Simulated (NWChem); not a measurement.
System: C₃H₅N; SMILES C(C#C)N

```xyz
9

C      0.2582    -1.9323     0.0000
C     -0.1587    -0.7941     0.0000
C     -0.6100     0.6037     0.0000
N      0.4366     1.6088     0.0000
H      0.6204    -2.9438     0.0000
H     -1.2602     0.7658     0.8767
H     -1.2602     0.7658    -0.8767
H      1.0372     1.4797    -0.8124
H      1.0372     1.4797     0.8124
```
Atoms are numbered in this order, from 1.

Computed with NWChem. Pople sets run with spherical d functions. The geometry was optimised at PBE0/def2-SVP. Level: M06-2X/6-31G* with SMD (1 M gas to 1 M solution), gas-phase geometry.

Problem. Order these by “cavity-dispersion-structure term (kcal/mol)”, lowest first: ethanol; dimethyl sulfoxide; chloroform; 1,4-dioxane.

Solution. chloroform (0.3), ethanol (1.5), 1,4-dioxane (2.0), dimethyl sulfoxide (3.0)
